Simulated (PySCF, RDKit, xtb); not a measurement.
# CHS2Si+: a search for the lowest isomer

Given the formula CHS2Si+ (charge +1) and nothing else, which arrangement of the atoms is the most stable in the gas at 298.15 K, and what are its properties?

The funnel: GFN2-xTB relaxations, single points with a density functional, relaxations at B3LYP-D3(BJ)/def2-SVP, harmonic vibrations (at GFN2-xTB), and a last energy at a higher level. All values are calculated.

3 further runs of the same task are left out: 3 set aside as unsound or not needed.

## Step 1: Possible bonding patterns

A program enumerates the bonding patterns with one Lewis structure each (two rings at most, one unusual centre or charged pair), with their diastereomers. O–O, O–halogen and N–halogen bonds and N–N–N chains are not drawn. That gives 50 candidates, of which 1 could not be built in three dimensions.

c004 [Si]1=C2[SH+][S@]=12; c046 S=c1[siH][s+]1; c107 [SiH]#C[S+]=S; c112 [C+]#[SH]=[Si]=S; c116 [C+]#[Si]SS; c119 [C+]#S1=[SiH]S1; c130 [C+]#S#[Si]S; c136 c1[si]2s[s@+]1-2; c137 C#S1=[Si]=[S+]1; c209 S=[Si]1[C+]=[SH]1; c255 [Si+]#[SH]=C=S; c266 [Si+]#CSS; c271 [C+]#SS#[SiH]; c296 S=[Si]=C=[SH+]; c320 C1=[Si]=[S+]S1; c355 c1[si]2s[s@@+]1-2; c359 [Si]=C[S+]=S; c382 S=C=[Si]=[SH+]; c387 S=[si]1c[s+]1; c388 [SiH+]=C1SS1; c393 [Si+]1=[S@@]2S[C@H]12; c415 S=[Si@@H-]1[C+]=[S+]1; c433 C#SS#[Si+]; c479 SC1=[Si]=[S+]1; c506 [Si]=C[S+]=S (triplet); c513 [C+]#[Si][SH]=S; c565 S=[S@@]1C=[Si+]1; c598 S=[SiH]C#[S+]; c610 C#[Si][S+]=S; c645 [SiH]#SC#[S+]; c660 S=C[Si]#[S+]; c666 C#S[Si]#[S+]; c679 [Si]=C1S[SH+]1; c690 [C+]#S[SiH]=S; c735 S1C2=[S+][Si@H]12; c750 [Si]=C1S[SH+]1 (triplet); c766 C1=S=[Si]=[S+]1; c791 [Si+]#C[SH]=S; c796 S1[C@@H]2[S+]=[Si]12; c798 [siH]1c2s[s@+]1-2; and 9 more.

Candidates are built by distance geometry, with a force field where one applies, in up to four conformers (letters a to d). 16 starts with atoms placed at random are added, to find patterns that the rules miss.

## Step 2: Search with GFN2-xTB

All 68 starts are relaxed the same way. One of them, c433a (enumerated, embedded by distance geometry and MMFF94), in full:

File start.xyz:

```xyz
5
c433a
C     -1.075889     1.469451     0.673033
S     -2.529023     1.467097    -0.186295
S     -2.404496    -0.297990    -1.137579
Si    -4.257522    -0.243672    -2.202981
H     -0.161546     1.444679     1.163516
```

Started as:

```bash
$ xtb start.xyz --gfn 2 --opt --chrg 1
```

Log (excerpt; [...] marks lines left out):

```text
* xtb version 6.7.1
[...]
          :  # basis functions                  35          :
[...]
          :  # electrons                        20          :
[...]
          :  Hamiltonian                  GFN2-xTB          :
[...]
          :  net charge                          1          :
          :  unpaired electrons                  0          :
[...]
   *** convergence criteria satisfied after 20 iterations ***
[...]
   *** GEOMETRY OPTIMIZATION CONVERGED AFTER 19 ITERATIONS ***
[...]
   *** convergence criteria satisfied after 3 iterations ***
[...]
         ::                     SUMMARY                     ::
         :::::::::::::::::::::::::::::::::::::::::::::::::::::
         :: total energy             -10.341258003412 Eh    ::
         :: gradient norm              0.000249724179 Eh/a0 ::
         :: HOMO-LUMO gap              1.533807465408 eV    ::
         ::.................................................::
         :: SCC energy               -10.447155528336 Eh    ::
         :: -> isotropic ES            0.098431950780 Eh    ::
         :: -> anisotropic ES         -0.012783537275 Eh    ::
         :: -> anisotropic XC         -0.001327835003 Eh    ::
         :: -> dispersion             -0.003732331126 Eh    ::
         :: repulsion energy           0.105897524924 Eh    ::
         :: add. restraining           0.000000000000 Eh    ::
         :: total charge               1.000000000000 e     ::
         :::::::::::::::::::::::::::::::::::::::::::::::::::::
[...]
        10        2.0000           -0.5490024             -14.9391 (HOMO)
        11                         -0.4926360             -13.4053 (LUMO)
[...]
          | TOTAL ENERGY              -10.341258003412 Eh   |
          | GRADIENT NORM               0.000249724179 Eh/α |
          | HOMO-LUMO GAP               1.533807465408 eV   |
           -------------------------------------------------
[...]
```

## Step 3: Distinct minima at GFN2-xTB

67 of the 68 relaxations converged; the search merged 32 into others by its test of bonds and energy. 35 distinct structures remain, the lowest 22 here:

```tsv
label	start	SMILES after	spin	energy (kcal/mol)	note
c796a	drawn	[CH]1[S][Si][S]1 ‡	singlet	0.0	bonds changed
c660a	drawn	S=C[Si]#[S+]	singlet	10.9	
c690a	drawn and random	S=[SiH]C#[S+]	singlet	10.9	bonds changed
c645a	drawn	[SiH][S][C][S] ‡	singlet	13.6	
c223	random	[SiH][S][C][S] ‡	singlet	15.0	
c393a	drawn	[Si][CH]1[S][S]1 ‡	singlet	15.2	bonds changed
c364	random and drawn	[CH]1[Si][S][S]1 ‡	singlet	17.0	
c862a	drawn and random	[Si][S][CH][S] ‡	singlet	18.1	bonds changed
c479a	drawn and random	[SH][C]1[Si][S]1 ‡	singlet	18.3	
c359a	drawn and random	[Si]=C[S+]=S	singlet	19.0	
c735a	drawn	[S][C][S].[SiH] ‡	singlet	23.1	loosely bound
c130a	drawn	[S][C][Si][SH] ‡	singlet	27.9	bonds changed
c433a	drawn and random	[CH][S].[Si][S] ‡	singlet	28.2	loosely bound
c296a	drawn	S=[Si]=C=[SH+]	singlet	29.0	
c209a	drawn	S=[Si]=C=[SH+]	singlet	33.0	bonds changed
c798a	drawn and random	[SiH+]=C1SS1	singlet	34.7	bonds changed
c107a	drawn	[SiH]#C[S+]=S	singlet	36.1	
c251	random	[Si+]#CSS	singlet	38.1	
c666a	drawn	[CH][S].[Si][S] ‡	singlet	39.6	fell apart
c266a	drawn	[Si+]#CSS	singlet	39.8	
c506a	drawn	[Si]=C[S+]=S	triplet	43.2	
c679a	drawn and random	[Si]=C1S[SH+]1	singlet	44.3
```

‡ marks the bonded skeleton alone, with all bonds drawn single: no Lewis structure was assigned that passes a check against the bond lengths.

GFN2-xTB has no spin polarisation, so it can't rank spin states and is rough for open shells.

## Step 4: Second filter: single points

A choice of the minima (the low ones first, few conformers of a pattern, up to a cap) and the lowest that fell apart get a single point at r2SCAN-D4/def2-SVP on the tight-binding geometry, and one at HF/STO-3G for comparison. Some singlets are also tried as triplets at the same geometry (label ending in t). The first, c796a:

File run.py:

```python
from pyscf import gto, dft

mol = gto.Mole()
mol.atom = '''
C     -2.579351     0.869155     0.089168
S     -1.671395     2.170116    -0.454978
S     -2.215192    -0.678798    -0.441288
Si    -0.538974     0.474406    -1.636194
H     -3.398067     1.028961     0.778841
'''
mol.basis = 'def2-svp'
mol.charge = 1
mol.max_memory = 3720
mol.verbose = 3
mol.spin = 0
mol.build()

ks = dft.RKS(mol)
ks.xc = 'r2scan'
ks = ks.density_fit(auxbasis='def2-universal-jkfit')
ks.disp = 'd4'
ks.grids.level = 3
ks.conv_tol = 1e-09
ks.max_cycle = 100
ks.kernel()
if not ks.converged:
    ks = ks.newton().run(ks.mo_coeff, ks.mo_occ)

etot = ks.e_tot
print('E = %.10f Eh' % etot)
```

Started as:

```bash
$ OMP_NUM_THREADS=2 python run.py
```

Log:

```text
converged SCF energy = -1123.80227684741
E = -1123.8022768474 Eh
```

Wall time 6 s (2 threads of Arm Neoverse V1, shared host); peak memory 0.35 GiB.

Relative energies in kcal/mol, each column from its lowest structure that stays in one piece:

```tsv
label	SMILES	spin	GFN2-xTB	HF/STO-3G	r2SCAN-D4/def2-SVP
c796a	[CH]1[S][Si][S]1 ‡	singlet	0.0	0.0	0.0
c479a	[SH][C]1[Si][S]1 ‡	singlet	18.3	11.6	2.5
c690a	S=[SiH]C#[S+]	singlet	10.9	53.3	15.2
c393a	[Si][CH]1[S][S]1 ‡	singlet	15.2	24.1	15.9
c223	[SiH][S][C][S] ‡	singlet	15.0	26.7	20.9
c645a	[SiH][S][C][S] ‡	singlet	13.6	24.9	21.3
c660a	S=C[Si]#[S+]	singlet	10.9	55.7	22.8
c862a	[Si][S][CH][S] ‡	singlet	18.1	33.6	25.6
c796at	[CH]1[S][Si][S]1 ‡	triplet	–	–	30.8
c364	[CH]1[Si][S][S]1 ‡	singlet	17.0	45.7	34.5
c666a	[CH][S].[Si][S] ‡	singlet	39.6	99.2	36.5
c359a	[Si]=C[S+]=S	singlet	19.0	79.6	46.1
c690at	S=[SiH]C#[S+]	triplet	–	–	49.7
c479at	[SH][C]1[Si][S]1 ‡	triplet	–	–	60.2
```

‡ marks the bonded skeleton alone, with all bonds drawn single: no Lewis structure was assigned that passes a check against the bond lengths.

Measured from c796a, GFN2-xTB misplaces c359a by 27 kcal/mol against r2SCAN-D4/def2-SVP, so minima dropped on its energies alone could hide the lowest isomer.

## Step 5: Refinement at B3LYP-D3(BJ)/def2-SVP

4 candidates are relaxed at B3LYP-D3(BJ)/def2-SVP (chosen among the lowest in one piece). The first, c796a:

File input.xyz:

```xyz
5

C     -2.579351     0.869155     0.089168
S     -1.671395     2.170116    -0.454978
S     -2.215192    -0.678798    -0.441288
Si    -0.538974     0.474406    -1.636194
H     -3.398067     1.028961     0.778841
```

File job.py:

```python
from pyscf import gto, dft
from pyscf.geomopt.geometric_solver import kernel as optimise

mol = gto.Mole()
mol.atom = 'input.xyz'
mol.verbose = 3
mol.max_memory = 3720
mol.charge = 1
mol.basis = 'def2-svp'
mol.build()

mf = dft.RKS(mol, xc='b3lyp')
mf = mf.density_fit(auxbasis='def2-universal-jkfit')
mf.conv_tol = 1e-09
mf.grids.level = 3
mf.disp = 'd3bj'
mf.max_cycle = 100
converged, mol_eq = optimise(mf, maxsteps=120, convergence_set='GAU')
print('converged:', converged)
print(mol_eq.tostring())

mf.reset(mol_eq)
mol = mol_eq
mf.kernel()
if not mf.converged:
    mf = mf.newton().run(mf.mo_coeff, mf.mo_occ)
energy = mf.e_tot
print('Final energy', energy)
```

Started as:

```bash
$ OMP_NUM_THREADS=2 python job.py
```

Log:

```text
#|     Arguments passed to driver run_optimizer():      |#
convergence_set           GAU
maxiter                   120
----------------------------------------------------------
Custom engine selected.
Bonds will be generated from interatomic distances less than 1.20 times sum of covalent radii
15 internal coordinates being used (instead of 15 Cartesians)
Internal coordinate system (atoms numbered from 1):
Distance 1-2
Distance 1-3
Distance 1-5
Distance 2-4
Distance 3-4
Angle 2-1-5
Angle 3-1-5
Angle 1-2-4
Angle 1-3-4
Angle 2-4-3
Out-of-Plane 1-2-3-5
Dihedral 3-1-2-4
Dihedral 5-1-2-4
Dihedral 2-1-3-4
Dihedral 5-1-3-4
Dihedral 1-2-4-3
Dihedral 1-3-4-2
Translation-X 1-5
Translation-Y 1-5
Translation-Z 1-5
Rotation-A 1-5
Rotation-B 1-5
Rotation-C 1-5
> ===== Optimization Info: ====
> Job type: Energy minimization
> Maximum number of optimization cycles: 120
> Initial / maximum trust radius (Angstrom): 0.100 / 0.300
> Convergence Criteria:
> Will converge when all 5 criteria are reached:
>  |Delta-E| < 1.00e-06
>  RMS-Grad  < 3.00e-04
>  Max-Grad  < 4.50e-04
>  RMS-Disp  < 1.20e-03
>  Max-Disp  < 1.80e-03
> === End Optimization Info ===

Geometry optimization cycle 1
Cartesian coordinates (Angstrom)
 Atom        New coordinates             dX        dY        dZ
   C  -2.579351   0.869155   0.089168    0.000000  0.000000  0.000000
   S  -1.671395   2.170116  -0.454978    0.000000  0.000000  0.000000
   S  -2.215192  -0.678798  -0.441288    0.000000  0.000000  0.000000
  Si  -0.538974   0.474406  -1.636194    0.000000  0.000000  0.000000
   H  -3.398067   1.028961   0.778841    0.000000  0.000000 -0.000000

WARN: Mole.unit (angstrom) is changed to Bohr

converged SCF energy = -1123.96896514349
--------------- DFRKS_Scanner gradients ---------------
         x                y                z
0 C    -0.0042822506     0.0007155328     0.0037792483
1 S    -0.0073803724    -0.0101057242     0.0044503729
2 S    -0.0032640925     0.0121667842     0.0044523200
3 Si     0.0044753506    -0.0007659668    -0.0037566563
4 H     0.0104519753    -0.0020302384    -0.0088735409
----------------------------------------------
cycle 1: E = -1123.96896514  dE = -1123.97  norm(grad) = 0.0247967
Step    0 : Gradient = 1.109e-02/1.386e-02 (rms/max) Energy = -1123.9689651435
Hessian Eigenvalues: 2.30000e-02 2.67059e-02 5.00000e-02 ... 3.57118e-01 3.75806e-01 3.84100e-01

Geometry optimization cycle 2
Cartesian coordinates (Angstrom)
 Atom        New coordinates             dX        dY        dZ
   C  -2.572542   0.868179   0.081669    0.006809 -0.000976 -0.007499
   S  -1.661434   2.187125  -0.460699    0.009961  0.017009 -0.005721
   S  -2.212009  -0.697748  -0.446883    0.003183 -0.018950 -0.005595
  Si  -0.551015   0.476573  -1.626708   -0.012041  0.002167  0.009486
   H  -3.406011   1.030750   0.785432   -0.007944  0.001789  0.006591
converged SCF energy = -1123.9698171361
--------------- DFRKS_Scanner gradients ---------------
         x                y                z
0 C     0.0022167966    -0.0005220239    -0.0020330494
1 S    -0.0021257473    -0.0002887947     0.0017411068
2 S    -0.0019757249     0.0010649779     0.0018223919
3 Si     0.0021464663    -0.0003315278    -0.0017890451
4 H    -0.0002508791     0.0000517589     0.0002964885
----------------------------------------------
cycle 2: E = -1123.96981714  dE = -0.000851993  norm(grad) = 0.00577788
Step    1 : Displace = 1.596e-02/2.018e-02 (rms/max) Trust = 1.000e-01 (=) Grad = 2.584e-03/3.053e-03 (rms/max) E (change) = -1123.9698171361 (-8.520e-04) Quality = 1.084
Hessian Eigenvalues: 2.30000e-02 2.67169e-02 4.99959e-02 ... 3.31897e-01 3.82997e-01 3.84284e-01

Geometry optimization cycle 3
Cartesian coordinates (Angstrom)
 Atom        New coordinates             dX        dY        dZ
   C  -2.573984   0.868899   0.083404   -0.001442  0.000720  0.001734
   S  -1.657640   2.186813  -0.464663    0.003795 -0.000312 -0.003964
   S  -2.208177  -0.698176  -0.450880    0.003832 -0.000428 -0.003997
  Si  -0.555286   0.477297  -1.623863   -0.004271  0.000725  0.002846
   H  -3.408567   1.031600   0.786451   -0.002555  0.000850  0.001019
converged SCF energy = -1123.96987299901
--------------- DFRKS_Scanner gradients ---------------
         x                y                z
0 C     0.0003520414    -0.0001526131    -0.0001611768
1 S    -0.0002105999     0.0002690533     0.0001731652
2 S    -0.0003801664    -0.0001563527     0.0002461687
3 Si     0.0008101270    -0.0000935955    -0.0006544920
4 H    -0.0005587603     0.0001089085     0.0004311524
----------------------------------------------
cycle 3: E = -1123.969873  dE = -5.58629e-05  norm(grad) = 0.00146727
Step    2 : Displace = 4.474e-03/5.458e-03 (rms/max) Trust = 1.414e-01 (+) Grad = 6.562e-04/1.046e-03 (rms/max) E (change) = -1123.9698729990 (-5.586e-05) Quality = 1.163
Hessian Eigenvalues: 2.29951e-02 2.68626e-02 4.98945e-02 ... 3.56820e-01 3.83705e-01 3.86917e-01

Geometry optimization cycle 4
Cartesian coordinates (Angstrom)
 Atom        New coordinates             dX        dY        dZ
   C  -2.573930   0.869340   0.081797    0.000054  0.000441 -0.001607
   S  -1.656891   2.187532  -0.465234    0.000748  0.000719 -0.000571
   S  -2.207598  -0.698420  -0.451429    0.000579 -0.000244 -0.000549
  Si  -0.558818   0.477916  -1.621939   -0.003532  0.000618  0.001924
   H  -3.407271   1.031766   0.784819    0.001296  0.000166 -0.001632
converged SCF energy = -1123.96987838742
--------------- DFRKS_Scanner gradients ---------------
         x                y                z
0 C    -0.0001250183    -0.0000442509    -0.0000410306
1 S     0.0001142851     0.0002022081    -0.0000236950
2 S    -0.0000309907    -0.0002167368     0.0000304363
3 Si     0.0000562644     0.0000344368    -0.0000172934
4 H    -0.0000007614    -0.0000008509     0.0000855740
----------------------------------------------
cycle 4: E = -1123.96987839  dE = -5.38841e-06  norm(grad) = 0.000366904
Step    3 : Displace = 2.182e-03/4.133e-03 (rms/max) Trust = 2.000e-01 (+) Grad = 1.641e-04/2.335e-04 (rms/max) E (change) = -1123.9698783874 (-5.388e-06) Quality = 0.991
Hessian Eigenvalues: 2.28899e-02 2.78481e-02 4.89660e-02 ... 3.59181e-01 3.71329e-01 3.84449e-01

Geometry optimization cycle 5
Cartesian coordinates (Angstrom)
 Atom        New coordinates             dX        dY        dZ
   C  -2.573651   0.869642   0.081973    0.000280  0.000303  0.000176
   S  -1.657018   2.187522  -0.465638   -0.000127 -0.000011 -0.000404
   S  -2.207639  -0.697820  -0.451787   -0.000041  0.000600 -0.000358
  Si  -0.559285   0.478007  -1.622428   -0.000467  0.000092 -0.000489
   H  -3.407684   1.032196   0.783981   -0.000414  0.000429 -0.000837
converged SCF energy = -1123.96987863034
--------------- DFRKS_Scanner gradients ---------------
         x                y                z
0 C     0.0000116270    -0.0000541369     0.0000888493
1 S     0.0000278520     0.0000223687    -0.0000557064
2 S    -0.0000314802    -0.0000248064    -0.0000156996
3 Si     0.0000033619     0.0000344999     0.0000330158
4 H     0.0000026181    -0.0000030579    -0.0000163453
----------------------------------------------
cycle 5: E = -1123.96987863  dE = -2.42918e-07  norm(grad) = 0.000140596
Step    4 : Displace = 4.668e-04/7.003e-04 (rms/max) Trust = 2.828e-01 (+) Grad = 6.288e-05/1.047e-04 (rms/max) E (change) = -1123.9698786303 (-2.429e-07) Quality = 0.891
Hessian Eigenvalues: 2.28899e-02 2.78481e-02 4.89660e-02 ... 3.59181e-01 3.71329e-01 3.84449e-01
Converged! =D

converged: True
C          -2.57365097        0.86964236        0.08197318
S          -1.65701839        2.18752159       -0.46563752
S          -2.20763924       -0.69782026       -0.45178726
Si         -0.55928542        0.47800741       -1.62242836
H          -3.40768431        1.03219569        0.78398125
converged SCF energy = -1123.96987863042
Final energy -1123.9698786304152
```

Run time: 18 s. Hardware: 2 threads of Arm Neoverse V1, shared host; peak memory 0.72 GiB.

Energy change by step (eV): 0.0000, -0.0232, -0.0247, -0.0249, -0.0249.

After the run. Bond lengths: C1–S2 1.696 Å, C1–S3 1.696 Å, S2–Si4 2.338 Å, S3–Si4 2.339 Å, C1–H5 1.102 Å. Angles: C1–S2–Si4 81.1°, S2–C1–S3 120.0°, C1–S3–Si4 81.1°, S2–Si4–S3 77.8°, S2–C1–H5 120.0°, S3–C1–H5 120.0°.

## Step 6: The relaxed candidates

```tsv
label	spin	r2SCAN-D4/def2-SVP (kcal/mol)	B3LYP-D3(BJ)/def2-SVP, relaxed (kcal/mol)	time
c796a	singlet	0.0	0.0	18 s
c479a	singlet	2.5	3.7	22 s
c690a	singlet	15.2	17.5	29 s
c393a	singlet	15.9	19.1	21 s
```

c796a: Bond lengths: C1–S2 1.696 Å, C1–S3 1.696 Å, S2–Si4 2.338 Å, S3–Si4 2.339 Å, C1–H5 1.102 Å. Angles: C1–S2–Si4 81.1°, S2–C1–S3 120.0°, C1–S3–Si4 81.1°, S2–Si4–S3 77.8°, S2–C1–H5 120.0°, S3–C1–H5 120.0°.

c479a: Bond lengths: C1–S2 1.662 Å, C1–S3 1.687 Å, C1–Si4 1.904 Å, S3–Si4 2.232 Å, S2–H5 1.366 Å. Angles: S2–C1–S3 137.7°, S2–C1–Si4 145.7°, S3–C1–Si4 76.6°, C1–S3–Si4 56.1°, C1–Si4–S3 47.3°, C1–S2–H5 99.8°.

c690a: Bond lengths: C1–S2 1.507 Å, C1–Si4 1.884 Å, S3–Si4 1.947 Å, Si4–H5 1.475 Å. Angles: S2–C1–Si4 170.8°, C1–Si4–S3 107.2°, C1–Si4–H5 111.8°, S3–Si4–H5 141.0°.

c393a: Bond lengths: C1–S2 1.831 Å, C1–S3 1.831 Å, S2–S3 2.115 Å, C1–Si4 1.896 Å, C1–H5 1.095 Å. Angles: C1–S2–S3 54.7°, S2–C1–S3 70.6°, S2–C1–Si4 81.2°, S3–C1–Si4 81.1°, C1–S3–S2 54.7°, S2–C1–H5 121.8°, S3–C1–H5 121.8°, Si4–C1–H5 150.6°.

## Step 7: Harmonic analysis of the finalists

The lowest few go on as finalists (c393a drops out). In this search the thermal terms come from GFN2-xTB at its own nearest minimum. The first, c796a:

File start.xyz:

```xyz
5
c796a
C     -2.573651     0.869642     0.081973
S     -1.657018     2.187522    -0.465638
S     -2.207639    -0.697820    -0.451787
Si    -0.559285     0.478007    -1.622428
H     -3.407684     1.032196     0.783981
```

Started as:

```bash
$ xtb start.xyz --gfn 2 --ohess tight --chrg 1
```

Log (excerpt; [...] marks lines left out):

```text
[...]
         ::                     SUMMARY                     ::
         :::::::::::::::::::::::::::::::::::::::::::::::::::::
         :: total energy             -10.386264019491 Eh    ::
         :: gradient norm              0.000528109382 Eh/a0 ::
         :: HOMO-LUMO gap              1.574332280452 eV    ::
         ::.................................................::
         :: SCC energy               -10.446210669743 Eh    ::
         :: -> isotropic ES            0.104191972237 Eh    ::
         :: -> anisotropic ES         -0.000818742551 Eh    ::
         :: -> anisotropic XC          0.000976728678 Eh    ::
         :: -> dispersion             -0.004533498492 Eh    ::
         :: repulsion energy           0.059946650252 Eh    ::
         :: add. restraining           0.000000000000 Eh    ::
         :: total charge               1.000000000000 e     ::
         :::::::::::::::::::::::::::::::::::::::::::::::::::::
[...]
          | TOTAL ENERGY              -10.386264019496 Eh   |
          | TOTAL ENTHALPY            -10.362493063190 Eh   |
          | TOTAL FREE ENERGY         -10.396971139262 Eh   |
          | GRADIENT NORM               0.000528218986 Eh/α |
[...]
```

## Step 8: Zero-point energy and free-energy terms

As xtb prints them, at 298.15 K, with its own treatment of low modes:

```tsv
label	SMILES	spin	lowest mode (cm⁻¹)	zero-point (kcal/mol)	G − E (kcal/mol)
c796a	[CH]1[S][Si][S]1 ‡	singlet	112	11.2	-6.7
c479a	[SH][C]1[Si][S]1 ‡	singlet	202	9.6	-8.7
c690a	S=[SiH]C#[S+]	singlet	87	9.8	-9.1
```

‡ marks the bonded skeleton alone, with all bonds drawn single: no Lewis structure was assigned that passes a check against the bond lengths.

## Step 9: Energies at the top level

Single points at CCSD(T)/def2-SVP + MP2/def2-TZVPP - MP2/def2-SVP on the refined geometries decide the order.

c796a, CCSD(T)/def2-SVP:

File calc.py:

```python
# C1=S=[Si]=[S+]1
from pyscf import gto, scf, cc

mol = gto.Mole()
mol.atom = '''
C       -2.573651       0.869642       0.081973
S       -1.657018       2.187522      -0.465638
S       -2.207639      -0.697820      -0.451787
Si      -0.559285       0.478007      -1.622428
H       -3.407684       1.032196       0.783981
'''
mol.max_memory = 3720
mol.charge = 1
mol.verbose = 3
mol.basis = 'def2-svp'
mol.build()

hf = scf.RHF(mol)
hf.conv_tol = 1e-09
hf.max_cycle = 100
hf.kernel()
if not hf.converged:
    hf = hf.newton().run(hf.mo_coeff, hf.mo_occ)

mycc = cc.CCSD(hf, frozen=16)
mycc.kernel()
e_t = mycc.ccsd_t()
e_final = mycc.e_tot + e_t
print(f'total energy: {e_final:.8f} hartree')
```

Started as:

```bash
$ OMP_NUM_THREADS=2 python calc.py
```

Log:

```text
converged SCF energy = -1121.7757186739
E(CCSD) = -1122.263727057375  E_corr = -0.48800838347331
CCSD(T) correction = -0.0242777876468934
total energy: -1122.28800485 hartree
```

Run time: 4.2 s. Hardware: 2 threads of Arm Neoverse V1, shared host; peak memory 0.21 GiB.

[end of part 1 of 2]
